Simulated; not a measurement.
# Ca3SiN: a trial structure relaxed, part 2 of 2

Aim: relax a trial structure of Ca3SiN and see where it ends.

DFT PBE, scalar-relativistic, plane waves, PAW. The steps go on from the part before.

### 5 Spin check on a coarse mesh

File input.yaml:

```yaml
crystal:
  lattice:
    - [4.7973574359, 0.0, 0.0]
    - [0.0, 4.7973574359, 0.0]
    - [0.0, 0.0, 4.7973574359]
  atoms:
    - { symbol: Ca, position: [0.5, 0.5, 0.0] }
    - { symbol: Ca, position: [0.5, 0.0, 0.5] }
    - { symbol: Ca, position: [0.0, 0.5, 0.5] }
    - { symbol: Si, position: [0.0, 0.0, 0.0] }
    - { symbol: "N", position: [0.5, 0.5, 0.5], spin: 1.0 }
basis:
  ecutwfc: 420
kpoints:
  mp_grid: { grid: [4, 4, 4] }
hamiltonian:
  xc: pbe
scf:
  occupations: { method: gaussian, width: 0.1 }
  lower_state_search: "off"
output:
  forces: true
  stress: true
  eigenvalues: true
  populations: true
magnetization:
  spin_polarized: true
```

Launch:

```bash
dft run input.yaml --threads 1 --pin off --max-ram 2560MiB --backend cpu --events-out ev --progress --plain --runs-dir out
```

What it wrote (excerpt; [...] marks lines left out):

```text
[...]
SCF converged after 17 iterations
Magnetization: -0.0000 μB (19.5000 up, 19.5000 down)
Absolute magnetization: 0.0000 μB (∫|ρ↑−ρ↓|, with the PAW one-centre terms)
Spin contamination: 0.0000 ħ² per cell (⟨S²⟩ above its minimum at these occupations)
Per-site moments (μB) at R_I (Å): [(-1.8401641817991256e-7, 0.9894549711543751), (-1.8401641835155182e-7, 0.9894549711543751), (-1.8401641826108224e-7, 0.9894549711543751), (-4.325489267040104e-6, 1.3993006395639969), (4.6618550208333916e-7, 0.9894549711543751)]
Free energy (F): -6473.589274 eV
[...]
E sigma→0 (E₀):  -6473.581792 eV
Entropy (-TS):   -0.014965 eV (-2.993 meV/atom)
Fermi energy:    6.774104 eV
[...]
--- Forces (eV/Å), atoms counted from 1 ---
  atom   1  Ca     0.00000000    -0.00000000     0.00000000
  atom   2  Ca     0.00000000    -0.00000000     0.00000000
  atom   3  Ca     0.00000000    -0.00000000     0.00000000
  atom   4  Si    -0.00000000    -0.00000000     0.00000000
  atom   5  N      0.00000000    -0.00000000     0.00000000
[...]
--- Stress (GPa, compression-positive) ---
        0.055962       0.000000       0.000000
        0.000000       0.055962       0.000000
        0.000000       0.000000       0.055962
  P = ⅓ Tr σ = 0.0560 GPa (0.560 kbar)
--- Band table (eV; the first three rows and the last of 20) ---
  k-point 0 ↑: bands = ["-32.9741", "-32.8829", "-32.8829", "-14.2050", "-14.2050", "-14.2050", "-14.0213", "-14.0213", "-14.0213", "-13.7386", "-13.7386", "-13.7386", "-5.1271", "0.1831", "6.1706", "6.1706", "6.1706", "7.8078", "7.8078", "7.8078", "7.9116", "7.9116", "8.9837", "8.9837", "8.9837"]
[...]
--- Löwdin populations: 5 sites ---
  site symbol       q [e]    m [muB]
     0     Ca      8.4961     0.0000
     1     Ca      8.4961     0.0000
     2     Ca      8.4961     0.0000
     3     Si      5.6874    -0.0000
     4      N      6.7713     0.0000
  spilling = 0.027000 (of n_electrons = 39.000000)
```

It took 8.6 s on 1 thread of Arm Neoverse V1, shared host; peak memory 0.36 GiB.

Per atom:

```tsv
atom	Löwdin electrons
Ca1	8.50
Ca2	8.50
Ca3	8.50
Si4	5.69
N5	6.77
```

The Löwdin counts miss 1.05 of the 39 electrons, which the atomic orbitals do not span, so they are no charges.

The same cell is solved with trial moments on N. The largest site moment that stays is 0.00 μB and the cell's total 0.00 μB. The workflow keeps spin only above 0.25 μB on a site, so the next run goes without spin.

### 6 Relaxation on the finer mesh

The end of the coarse run is made exact in the group found at a tolerance of 0.06 Å and reduced to its primitive cell.

File input.yaml:

```yaml
crystal:
  lattice:
    - [4.7973574359, 0.0, 0.0]
    - [0.0, 4.7973574359, 0.0]
    - [0.0, 0.0, 4.7973574359]
  atoms:
    - { symbol: Ca, position: [0.5, 0.5, 0.0] }
    - { symbol: Ca, position: [0.5, 0.0, 0.5] }
    - { symbol: Ca, position: [0.0, 0.5, 0.5] }
    - { symbol: Si, position: [0.0, 0.0, 0.0] }
    - { symbol: "N", position: [0.5, 0.5, 0.5] }
basis:
  ecutwfc: 420
kpoints:
  mp_grid: { grid: [8, 8, 8] }
hamiltonian:
  xc: pbe
scf:
  occupations: { method: gaussian, width: 0.1 }
output:
  forces: true
  stress: true
  eigenvalues: true
  write_density: true
  write_potential: true
  elf: true
  volumetric_format: npy
relax:
  adjacent_minimum: "off"
  f_tol: 0.01
  max_steps: 80
  cell: { stress_tol: 0.05 }
```

Launch:

```bash
dft run input.yaml --threads 1 --pin off --max-ram 2560MiB --backend cpu --events-out ev --progress --plain --runs-dir out
```

What it wrote (excerpt; [...] marks lines left out):

```text
Warning: RAYON_NUM_THREADS=1 ignored (pool sized by the plan → 1); use --threads N
[...]
[... 5 set-up lines as earlier in the session ...]
[...]
Crystal: 5 atoms, lattice volume = 110.409 Å³
Basis set: ecut = 420 eV, 2109 PW (Γ), exchange–correlation on 72×72×72 points (8 copies of the dense FFT grid, shifted against one another)
Bands: 25, of which v1, the nominal top of the filled ones, is band 20 counted from 1 (19 counted from 0)
Symmetry: 48 space group operations
Space group: Pm-3m (ITA 221), of the structure as read, at distance tolerance 4.8e-5 Å
k-points: 35 of 512
[...]
       -0.021778       0.000000       0.000000
        0.000000      -0.021778      -0.000000
        0.000000      -0.000000      -0.021778
  P = ⅓ Tr σ = -0.0218 GPa (-0.218 kbar)
--- Band table (eV; the first three rows and the last of 35) ---
[... band rows left out ...]
[...]
--- Relaxed structure (2 steps of the walk, 2 accepted, 1 SCFs on fresh bases) ---
  F+E_penalty+E_count = -6473.53961313 eV   max|allowed force component| = 8.638e-30 eV/Å   (the final SCF, on the basis selected at the relaxed cell)
  cell:  # Å, volume = 110.5824 Å³
    - [4.799861302069577, 3.2098832406453934e-35, -2.407412430484045e-35]
    - [3.2098832406453934e-35, 4.799861302069577, 8.024708101613484e-36]
    - [-2.407412430484045e-35, 8.024708101613484e-36, 4.799861302069577]
  atoms:
    - { symbol: Ca, position: [0.5, 0.5, 8.821063928429575e-39] }
    - { symbol: Ca, position: [0.5, -2.1562600713939722e-38, 0.5] }
    - { symbol: Ca, position: [1.6727350856874468e-37, 0.5, 0.5] }
    - { symbol: Si, position: [-1.463643199976513e-37, 3.3977431428026196e-38, -1.5681891428319783e-38] }
    - { symbol: N, position: [0.5, 0.5, 0.5] }
```

It took 20 s on 1 thread of Arm Neoverse V1, shared host; peak memory 0.4 GiB.

Step by step:

```
step  energy from step 1 (eV/cell)  largest force component (eV/Å)  pressure (GPa)  volume (Å³)
   1                        0.0000                          0.0000            0.07       110.41
   2                        0.0001                          0.0000           -0.02       110.58
   3                       -0.0001                          0.0000           -0.02       110.58
```

Step 1 is the start. Step 3 repeats the geometry before it on a plane-wave basis chosen anew for that cell, so its energy need not be comparable with the rows above.

|  | before | after | change |
| --- | --- | --- | --- |
| a (Å) | 4.797 | 4.800 | +0.1 % |
| b (Å) | 4.797 | 4.800 | +0.1 % |
| c (Å) | 4.797 | 4.800 | +0.1 % |
| volume (Å³/atom) | 22.08 | 22.12 | +0.2 % |
| shortest distance (Å) | 2.399 | 2.400 | +0.1 % |
| space group (0.01 Å) | Pm-3m | Pm-3m | same |

The run keeps the 48 symmetry operations of the start, so it could not have lowered the symmetry.

Density in a lattice plane of the grid's cell (edges 4.80 and 4.80 Å, at 0.500 of the third edge), which holds Ca and N.

Ten even steps from ' ' (0.05 e/Å³) to '@' (6.93 e/Å³):
```
                ..--++%%%%%%++--..              
                  ..--++++++--..                
                    ..::::::..                  
                                                
                                                
                                                
::::..              ..........              ..::
++++--..          ..::::--::::..          ..--++
%%%%**--..        ..--======--..        ..--**%%
@@@@##--..      ..::==++==++==::..      ..--##@@
%%%%**--..        ..--======--..        ..--**%%
++++--..          ..::::--::::..          ..--++
::::..              ..........              ..::
                                                
                                                
                                                
                    ..::::::..                  
                  ..--++++++--..                
                ..--++%%%%%%++--..              
                ..--##@@@@@@##--..              
```
Columns run along the first of these edges and rows up along the second, over one cell in 24 and 20 even steps from the bottom left corner. Atoms in the plane (fractional): Ca at (0.50, 0.00), Ca at (0.00, 0.50), N at (0.50, 0.50).

ELF in the same plane.

Ten even steps from '0' (0.01) to '9' (0.86):
```
332100038999999983000123
222100016899999861000122
111000002578887520000011
000000000123332100000000
000000011111111111000000
553100135666666653100135
998510157899999875101589
999841158998889985114899
999971159985358995117999
899972159972027995127999
999971159985358995117999
999841158998889985114899
998510157899999875101589
553100135666666653100135
000000011111111111000000
000000000123332100000000
111000002578887520000011
222100016899999861000122
332100038999999983000123
332100049998889994000123
```
Columns run along the first of these edges and rows up along the second, over one cell in 24 and 20 even steps from the bottom left corner. Atoms in the plane (fractional): Ca at (0.50, 0.00), Ca at (0.00, 0.50), N at (0.50, 0.50).

Both are smooth fields of the valence electrons: close to the nuclei they are not physical.

Maxima of ELF outside the ion cores: 0.85 in the shell around N, 0.7 Å from N; 0.82 in the shell around Si, 1.1 Å from Si.

### 7 What came out

What follows sums up all 2 parts. Changes of volume or cell count from the first structure of part 1.

| quantity | value |
| --- | --- |
| symmetry at the end (tolerance 0.05 Å) | space group Pm-3m (No. 221) |
| conventional cell | a = 4.800 Å, b = 4.800 Å, c = 4.800 Å, α = 90.00°, β = 90.00°, γ = 90.00° |
| volume | 22.12 Å³/atom |
| energy over the elements (uncorrected; H, N, O, F and Cl as molecules) | -0.62 eV/atom |
| gap on the mesh | none (metal) |

**Reading.** The symmetry goes from space group P4mm (No. 99) to space group Pm-3m (No. 221), and the volume per atom grows by 38.2 % from the first guess. A negative formation energy is needed for stability but isn't enough; other structures and compounds were not set against it here. No finished test with a distortion of lower symmetry is shown, so the end may be a saddle point. A spin-polarised run here lost its starting moments, which speaks against magnetism, though one start doesn't rule it out. Other magnetic orders were not searched.
